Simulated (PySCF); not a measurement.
# C₂H₅AlBN: core binding energies at several levels of theory, part 3 of 4

PySCF 2.14.0. Atoms count from 0. Earlier steps stand in the parts before.

### 6 Core-electron binding energies: HF, X2C

The job: settings as JSON, then the geometry in Å.

```
{"job": {"kind": "xps", "xc": "HF"}, "charge": 0, "multiplicity": 1}
C      1.629052     0.085380    -0.133192
C      0.946047    -0.916603    -0.305180
B     -0.279427    -1.869559    -0.538558
N     -1.417821    -1.083892    -0.609983
Al    -0.817110     0.675384    -0.378618
H      2.305920     0.909977     0.021458
H     -0.180919    -3.067894    -0.629420
H     -2.330593    -1.499133    -0.755976
H     -1.012764     1.329469     1.057235
H     -0.680550     1.574970    -1.682198
```

With the program's defaults for keys left out, this is: delta-SCF UKS HF, pcX-2 on the ionised atom, pcseg-1 elsewhere, spin-free X2C.

Standard output:

```text
ground state, core basis on atom 0 (C), 130 functions
  cycle   1  E = -400.06306015  |g| = 4.16e-01
  cycle   2  E = -400.12339992  |g| = 1.76e-01
  cycle   3  E = -400.13105324  |g| = 7.73e-02
  cycle   4  E = -400.13279080  |g| = 1.15e-02
  cycle   5  E = -400.13283277  |g| = 4.44e-03
  cycle   6  E = -400.13283926  |g| = 1.55e-03
  cycle   7  E = -400.13284024  |g| = 5.19e-04
  cycle   8  E = -400.13284042  |g| = 1.42e-04
  E(ground) = -400.13284042 Eh
hole in C 1s of atom 0
  cycle   1  E = -388.84050168  |g| = 1.49e+00
  cycle   2  E = -389.07509482  |g| = 9.69e-01
  cycle   3  E = -389.39100902  |g| = 2.02e-01
  cycle   4  E = -389.40921095  |g| = 5.23e-02
  cycle   5  E = -389.41142943  |g| = 2.69e-02
  cycle   6  E = -389.41363047  |g| = 2.37e-02
  cycle   7  E = -389.41616530  |g| = 2.11e-02
  cycle   8  E = -389.42015228  |g| = 1.54e-02
  cycle   9  E = -389.42178983  |g| = 4.45e-03
  cycle  10  E = -389.42177024  |g| = 4.50e-03
  cycle  11  E = -389.42186183  |g| = 2.35e-03
  cycle  12  E = -389.42188933  |g| = 1.80e-03
  cycle  13  E = -389.42191844  |g| = 1.13e-03
  cycle  14  E = -389.42193166  |g| = 6.19e-04
  cycle  15  E = -389.42193382  |g| = 3.83e-04
  E(ion) = -389.42193382 Eh   <S^2> = 1.1858   hole on atom = 1.000   binding energy = 291.459 eV
ground state, core basis on atom 1 (C), 130 functions
  cycle   1  E = -400.13364724  |g| = 2.87e-02
  cycle   2  E = -400.13374835  |g| = 9.47e-03
  cycle   3  E = -400.13376583  |g| = 5.77e-03
  cycle   4  E = -400.13377388  |g| = 4.91e-04
  E(ground) = -400.13377388 Eh
hole in C 1s of atom 1
  cycle   1  E = -388.86029819  |g| = 1.49e+00
  cycle   2  E = -389.06460684  |g| = 9.92e-01
  cycle   3  E = -389.39705785  |g| = 2.29e-01
  cycle   4  E = -389.41954725  |g| = 5.17e-02
  cycle   5  E = -389.42179338  |g| = 2.69e-02
  cycle   6  E = -389.42401703  |g| = 2.50e-02
  cycle   7  E = -389.42728184  |g| = 2.32e-02
  cycle   8  E = -389.43294627  |g| = 1.72e-02
  cycle   9  E = -389.43490721  |g| = 1.11e-02
  cycle  10  E = -389.43444305  |g| = 1.19e-02
  cycle  11  E = -389.43515672  |g| = 4.14e-03
  cycle  12  E = -389.43525632  |g| = 2.02e-03
  cycle  13  E = -389.43528551  |g| = 8.70e-04
  cycle  14  E = -389.43528873  |g| = 7.19e-04
  cycle  15  E = -389.43529101  |g| = 3.28e-04
  E(ion) = -389.43529101 Eh   <S^2> = 1.2800   hole on atom = 1.000   binding energy = 291.121 eV
ground state, core basis on atom 2 (B), 130 functions
  cycle   1  E = -400.12149498  |g| = 2.76e-02
  cycle   2  E = -400.12162693  |g| = 6.11e-03
  cycle   3  E = -400.12163748  |g| = 3.31e-03
  cycle   4  E = -400.12164024  |g| = 8.58e-04
  cycle   5  E = -400.12164052  |g| = 3.06e-04
  E(ground) = -400.12164052 Eh
hole in B 1s of atom 2
  cycle   1  E = -392.49711914  |g| = 1.16e+00
  cycle   2  E = -392.74856193  |g| = 5.76e-01
  cycle   3  E = -392.88319878  |g| = 1.83e-01
  cycle   4  E = -392.89870633  |g| = 4.96e-02
  cycle   5  E = -392.90036744  |g| = 1.93e-02
  cycle   6  E = -392.90134628  |g| = 1.74e-02
  cycle   7  E = -392.90230066  |g| = 1.74e-02
  cycle   8  E = -392.90251755  |g| = 1.74e-02
  cycle   9  E = -392.90036533  |g| = 1.57e-02
  cycle  10  E = -392.89546656  |g| = 2.14e-02
[... 30 cycles left out ...]
  cycle  41  E = -392.89675118  |g| = 1.25e-02
  cycle  42  E = -392.89333875  |g| = 1.44e-02
  cycle  43  E = -392.89478148  |g| = 1.02e-02
  cycle  44  E = -392.89468427  |g| = 9.79e-03
  cycle  45  E = -392.89464084  |g| = 9.81e-03
  cycle  46  E = -392.89467843  |g| = 9.76e-03
  cycle  47  E = -392.89476754  |g| = 9.60e-03
  cycle  48  E = -392.89446660  |g| = 9.98e-03
  cycle  49  E = -392.89444833  |g| = 9.96e-03
  cycle  50  E = -392.89448755  |g| = 1.01e-02
hole again with damping 0.5
  cycle   1  E = -392.49711914  |g| = 1.16e+00
  cycle   2  E = -392.74856193  |g| = 5.76e-01
  cycle   3  E = -392.89573612  |g| = 8.38e-02
  cycle   4  E = -392.89855334  |g| = 4.16e-02
  cycle   5  E = -392.89944948  |g| = 2.80e-02
  cycle   6  E = -392.90052877  |g| = 1.89e-02
  cycle   7  E = -392.90145829  |g| = 1.75e-02
  cycle   8  E = -392.90261389  |g| = 1.74e-02
  cycle   9  E = -392.90240166  |g| = 1.73e-02
  cycle  10  E = -392.89936917  |g| = 1.55e-02
[... 60 cycles left out ...]
  cycle  71  E = -392.89443324  |g| = 9.02e-03
  cycle  72  E = -392.89453811  |g| = 8.81e-03
  cycle  73  E = -392.89422419  |g| = 9.01e-03
  cycle  74  E = -392.89820455  |g| = 1.68e-02
  cycle  75  E = -392.89487460  |g| = 9.54e-03
  cycle  76  E = -392.89517006  |g| = 1.04e-02
  cycle  77  E = -392.89486897  |g| = 1.01e-02
  cycle  78  E = -392.89429744  |g| = 1.11e-02
  cycle  79  E = -392.89455920  |g| = 1.07e-02
  cycle  80  E = -392.89465677  |g| = 1.08e-02
hole again, all orbitals by overlap
  cycle   1  E = -392.49711914  |g| = 1.16e+00
  cycle   2  E = -392.74856193  |g| = 5.76e-01
  cycle   3  E = -392.89573612  |g| = 8.38e-02
  cycle   4  E = -392.89855334  |g| = 4.16e-02
  cycle   5  E = -392.89944948  |g| = 2.80e-02
  cycle   6  E = -392.90052877  |g| = 1.89e-02
  cycle   7  E = -392.90145829  |g| = 1.75e-02
  cycle   8  E = -392.90261389  |g| = 1.74e-02
  cycle   9  E = -392.90240166  |g| = 1.73e-02
  cycle  10  E = -392.89936917  |g| = 1.55e-02
[... 60 cycles left out ...]
  cycle  71  E = -392.89443324  |g| = 9.02e-03
  cycle  72  E = -392.89453811  |g| = 8.81e-03
  cycle  73  E = -392.89422419  |g| = 9.01e-03
  cycle  74  E = -392.89820455  |g| = 1.68e-02
  cycle  75  E = -392.89487460  |g| = 9.54e-03
  cycle  76  E = -392.89517006  |g| = 1.04e-02
  cycle  77  E = -392.89486897  |g| = 1.01e-02
  cycle  78  E = -392.89429744  |g| = 1.11e-02
  cycle  79  E = -392.89455920  |g| = 1.07e-02
  cycle  80  E = -392.89465677  |g| = 1.08e-02
  E(ion) = -392.89465677 Eh   <S^2> = 1.0113   hole on atom = 1.000   binding energy = 196.656 eV
ground state, core basis on atom 3 (N), 130 functions
  cycle   1  E = -400.13970318  |g| = 2.98e-02
  cycle   2  E = -400.13978466  |g| = 6.01e-03
  cycle   3  E = -400.13979081  |g| = 3.81e-03
  cycle   4  E = -400.13979373  |g| = 3.90e-04
  E(ground) = -400.13979373 Eh
hole in N 1s of atom 3
  cycle   1  E = -384.59459516  |g| = 1.85e+00
  cycle   2  E = -385.00923463  |g| = 1.05e+00
  cycle   3  E = -385.30338422  |g| = 1.06e-01
  cycle   4  E = -385.30768105  |g| = 2.60e-02
  cycle   5  E = -385.30820837  |g| = 1.69e-02
  cycle   6  E = -385.30852213  |g| = 7.13e-03
  cycle   7  E = -385.30860610  |g| = 2.46e-03
  cycle   8  E = -385.30861743  |g| = 1.12e-03
  cycle   9  E = -385.30862070  |g| = 7.57e-04
  cycle  10  E = -385.30862284  |g| = 6.83e-04
  cycle  11  E = -385.30862573  |g| = 6.24e-04
  cycle  12  E = -385.30863465  |g| = 4.14e-04
  E(ion) = -385.30863465 Eh   <S^2> = 0.7785   hole on atom = 1.000   binding energy = 403.576 eV
ground state, core basis on atom 4 (Al), 141 functions
  cycle   1  E = -400.17449371  |g| = 6.56e-02
  cycle   2  E = -400.17473021  |g| = 1.23e-02
  cycle   3  E = -400.17475207  |g| = 7.21e-03
  cycle   4  E = -400.17476333  |g| = 5.94e-04
  cycle   5  E = -400.17476352  |g| = 1.51e-04
  E(ground) = -400.17476352 Eh
hole in Al 1s of atom 4
  cycle   1  E = -341.59099574  |g| = 3.96e+00
  cycle   2  E = -342.49625619  |g| = 9.57e-01
  cycle   3  E = -342.57840518  |g| = 6.64e-02
  cycle   4  E = -342.57961328  |g| = 1.43e-02
  cycle   5  E = -342.57973261  |g| = 5.46e-03
  cycle   6  E = -342.57975932  |g| = 2.67e-03
  cycle   7  E = -342.57976767  |g| = 1.33e-03
  cycle   8  E = -342.57977208  |g| = 6.00e-04
  cycle   9  E = -342.57977303  |g| = 2.76e-04
  E(ion) = -342.57977303 Eh   <S^2> = 0.7541   hole on atom = 1.000   binding energy = 1567.240 eV
hole in Al 2p of atom 4
  cycle   1  E = -396.98364633  |g| = 1.06e+00
  cycle   2  E = -397.23112176  |g| = 3.32e-01
  cycle   3  E = -397.24982792  |g| = 2.75e-02
  cycle   4  E = -397.25025302  |g| = 1.02e-02
  cycle   5  E = -397.25034204  |g| = 4.87e-03
  cycle   6  E = -397.25037450  |g| = 2.75e-03
  cycle   7  E = -397.25038976  |g| = 1.37e-03
  cycle   8  E = -397.25039634  |g| = 5.59e-04
  cycle   9  E = -397.25039722  |g| = 3.02e-04
  E(ion) = -397.25039722 Eh   <S^2> = 0.7569   hole on atom = 1.003   binding energy = 79.576 eV
  2p3/2 = 79.393 eV   2p1/2 = 79.796 eV
```

Wall time 25 s (1 thread of AMD EPYC 9R45, shared host); peak memory 0.55 GiB.

Why it failed: The run did not converge. Numbers from the part that failed are no properties of the molecule.

### 7 Core-electron binding energies: SCAN, X2C

The job, as its differences from that of step 6:

```diff
@@ -1,2 +1,2 @@
-{"job": {"kind": "xps", "xc": "HF"}, "charge": 0, "multiplicity": 1}
+{"job": {"kind": "xps", "basis": "pcX-1"}, "charge": 0, "multiplicity": 1}
 C      1.629052     0.085380    -0.133192
```

Method: delta-SCF UKS SCAN, pcX-1 on the ionised atom, pcseg-1 elsewhere, spin-free X2C.

Standard output:

```text
ground state, core basis on atom 0 (C), 109 functions
  cycle   1  E = -401.50455305  |g| = 5.37e-01
  cycle   2  E = -401.30081304  |g| = 1.01e+00
  cycle   3  E = -401.55827227  |g| = 2.49e-01
  cycle   4  E = -401.57518148  |g| = 7.79e-02
  cycle   5  E = -401.57620340  |g| = 4.61e-02
  cycle   6  E = -401.57677503  |g| = 6.99e-03
  cycle   7  E = -401.57678897  |g| = 1.83e-03
  cycle   8  E = -401.57679082  |g| = 6.28e-04
  cycle   9  E = -401.57679137  |g| = 7.23e-05
  E(ground) = -401.61496808 Eh
hole in C 1s of atom 0
  cycle   1  E = -390.28230912  |g| = 1.50e+00
  cycle   2  E = -386.99958399  |g| = 2.47e+00
  cycle   3  E = -390.37645059  |g| = 8.75e-01
  cycle   4  E = -390.63374867  |g| = 6.78e-01
  cycle   5  E = -390.84130305  |g| = 1.95e-01
  cycle   6  E = -390.85750237  |g| = 5.28e-02
  cycle   7  E = -390.85910192  |g| = 2.57e-02
  cycle   8  E = -390.85953730  |g| = 1.36e-02
  cycle   9  E = -390.85976584  |g| = 5.72e-03
  cycle  10  E = -390.85987829  |g| = 2.89e-03
  cycle  11  E = -390.85990123  |g| = 1.38e-03
  cycle  12  E = -390.85990262  |g| = 3.80e-04
  E(ion) = -390.89778947 Eh   <S^2> = 0.8401   hole on atom = 1.000   binding energy = 291.629 eV
ground state, core basis on atom 1 (C), 109 functions
  cycle   1  E = -401.57523809  |g| = 6.05e-02
  cycle   2  E = -401.56918005  |g| = 1.61e-01
  cycle   3  E = -401.57606855  |g| = 1.01e-02
  cycle   4  E = -401.57609453  |g| = 4.17e-03
  cycle   5  E = -401.57609897  |g| = 2.01e-03
  cycle   6  E = -401.57610018  |g| = 4.15e-04
  E(ground) = -401.61440549 Eh
hole in C 1s of atom 1
  cycle   1  E = -390.29538811  |g| = 1.50e+00
  cycle   2  E = -386.74291522  |g| = 2.54e+00
  cycle   3  E = -390.50715612  |g| = 6.83e-01
  cycle   4  E = -390.32332258  |g| = 9.67e-01
  cycle   5  E = -390.84330600  |g| = 1.93e-01
  cycle   6  E = -390.86090223  |g| = 9.63e-02
  cycle   7  E = -390.86471232  |g| = 4.96e-02
  cycle   8  E = -390.86610974  |g| = 1.21e-02
  cycle   9  E = -390.86640834  |g| = 7.76e-03
  cycle  10  E = -390.86663847  |g| = 4.49e-03
  cycle  11  E = -390.86671964  |g| = 2.06e-03
  cycle  12  E = -390.86672388  |g| = 7.93e-04
  cycle  13  E = -390.86672540  |g| = 3.82e-04
  E(ion) = -390.90414894 Eh   <S^2> = 0.8634   hole on atom = 1.000   binding energy = 291.441 eV
ground state, core basis on atom 2 (B), 109 functions
  cycle   1  E = -401.57294723  |g| = 4.09e-02
  cycle   2  E = -401.57102854  |g| = 9.10e-02
  cycle   3  E = -401.57322529  |g| = 1.45e-02
  cycle   4  E = -401.57326974  |g| = 8.34e-03
  cycle   5  E = -401.57328850  |g| = 2.18e-03
  cycle   6  E = -401.57328920  |g| = 2.72e-04
  E(ground) = -401.61184781 Eh
hole in B 1s of atom 2
  cycle   1  E = -393.95273173  |g| = 1.17e+00
  cycle   2  E = -392.01126683  |g| = 1.90e+00
  cycle   3  E = -394.06125664  |g| = 6.74e-01
  cycle   4  E = -394.21603224  |g| = 5.00e-01
  cycle   5  E = -394.34975086  |g| = 1.41e-01
  cycle   6  E = -394.35951208  |g| = 7.79e-02
  cycle   7  E = -394.36268409  |g| = 2.26e-02
  cycle   8  E = -394.36327900  |g| = 1.01e-02
  cycle   9  E = -394.36356840  |g| = 6.79e-03
  cycle  10  E = -394.36376353  |g| = 4.66e-03
  cycle  11  E = -394.36384649  |g| = 2.96e-03
  cycle  12  E = -394.36387447  |g| = 1.90e-03
  cycle  13  E = -394.36389088  |g| = 9.49e-04
  cycle  14  E = -394.36389608  |g| = 5.10e-04
  cycle  15  E = -394.36389728  |g| = 1.91e-04
  E(ion) = -394.40324385 Eh   <S^2> = 0.9022   hole on atom = 1.000   binding energy = 196.156 eV
ground state, core basis on atom 3 (N), 109 functions
  cycle   1  E = -401.57586844  |g| = 3.56e-02
  cycle   2  E = -401.57504899  |g| = 6.69e-02
  cycle   3  E = -401.57607202  |g| = 6.59e-03
  cycle   4  E = -401.57608302  |g| = 2.10e-03
  cycle   5  E = -401.57608212  |g| = 1.00e-03
  cycle   6  E = -401.57608363  |g| = 2.44e-04
  E(ground) = -401.61180621 Eh
hole in N 1s of atom 3
  cycle   1  E = -386.00391301  |g| = 1.86e+00
  cycle   2  E = -385.28828287  |g| = 2.07e+00
  cycle   3  E = -386.57048919  |g| = 5.53e-01
  cycle   4  E = -386.50478516  |g| = 5.93e-01
  cycle   5  E = -386.71435083  |g| = 9.40e-02
  cycle   6  E = -386.71876769  |g| = 3.31e-02
  cycle   7  E = -386.71946480  |g| = 5.97e-03
  cycle   8  E = -386.71948430  |g| = 2.04e-03
  cycle   9  E = -386.71948751  |g| = 8.13e-04
  cycle  10  E = -386.71948915  |g| = 3.92e-04
  E(ion) = -386.75431865 Eh   <S^2> = 0.7664   hole on atom = 1.000   binding energy = 404.293 eV
ground state, core basis on atom 4 (Al), 121 functions
  cycle   1  E = -401.65062905  |g| = 1.57e-01
  cycle   2  E = -401.64985784  |g| = 7.56e-02
  cycle   3  E = -401.64884125  |g| = 9.25e-02
  cycle   4  E = -401.65098260  |g| = 1.37e-02
  cycle   5  E = -401.65099677  |g| = 8.80e-03
  cycle   6  E = -401.65101781  |g| = 4.37e-04
  cycle   7  E = -401.65101871  |g| = 1.51e-04
  E(ground) = -401.65170291 Eh
hole in Al 1s of atom 4
  cycle   1  E = -343.06624058  |g| = 3.97e+00
  cycle   2  E = -343.30952563  |g| = 1.94e+00
  cycle   3  E = -343.83927027  |g| = 5.70e-01
  cycle   4  E = -343.99437503  |g| = 3.25e-01
  cycle   5  E = -344.04891707  |g| = 1.79e-01
  cycle   6  E = -344.06457687  |g| = 5.66e-02
  cycle   7  E = -344.06587724  |g| = 3.05e-02
  cycle   8  E = -344.06634085  |g| = 9.03e-03
  cycle   9  E = -344.06638356  |g| = 1.48e-03
  cycle  10  E = -344.06638588  |g| = 3.94e-04
  E(ion) = -344.07100601 Eh   <S^2> = 0.7520   hole on atom = 1.000   binding energy = 1566.851 eV
hole in Al 2p of atom 4
  cycle   1  E = -398.40209497  |g| = 1.06e+00
  cycle   2  E = -398.36754006  |g| = 9.02e-01
  cycle   3  E = -398.63749915  |g| = 2.34e-01
  cycle   4  E = -398.67036457  |g| = 1.14e-01
  cycle   5  E = -398.67462281  |g| = 8.13e-02
  cycle   6  E = -398.67787664  |g| = 2.36e-02
  cycle   7  E = -398.67813512  |g| = 1.10e-02
  cycle   8  E = -398.67819238  |g| = 3.59e-03
  cycle   9  E = -398.67819972  |g| = 5.36e-04
  cycle  10  E = -398.67819923  |g| = 3.00e-04
  E(ion) = -398.68585772 Eh   <S^2> = 0.7522   hole on atom = 1.003   binding energy = 80.705 eV
  2p3/2 = 80.283 eV   2p1/2 = 80.820 eV
```

Run time: 12 s. Hardware: 1 thread of AMD EPYC 9R45, shared host; peak memory 0.55 GiB.

The holes in one table. −ε is the ground-state orbital energy:

| hole | stands for | environment | ΔSCF (eV; 2p as the shell's mean) | −ε (eV) | ⟨S²⟩ |
| --- | --- | --- | --- | --- | --- |
| C1s on C0 | C0 | terminal alkyne carbon | 291.63 | 275.0 | 0.840 |
| C1s on C1 | C1 | alkyne carbon | 291.44 (doubtful) | 274.6 | 0.863 |
| B1s on B2 | B2 | boron bonded to C, N, H | 196.16 (doubtful) | 180.4 | 0.902 |
| N1s on N3 | N3 | nitrogen bonded to Al, B, H | 404.29 | 385.6 | 0.766 |
| Al1s on Al4 | Al4 | aluminium bonded to N, 2 H | 1566.85 | 1518.1 | 0.752 |
| Al2p on Al4 | Al4 | aluminium bonded to N, 2 H | 80.46 | 70.7 | 0.752 |

Doubtful: the ion did not converge, its hole moved, or its ⟨S²⟩ is well above 0.75. Rows just under that mark are hardly safer.

With the spin-orbit splitting: Al4 2p3/2 80.28, 2p1/2 80.82 eV. The table gives each 2p level as the mean over the whole 2p shell (two parts 2p3/2, one part 2p1/2), which differs a little from the single hole in the log.

(Continued in part 4 of 4.)
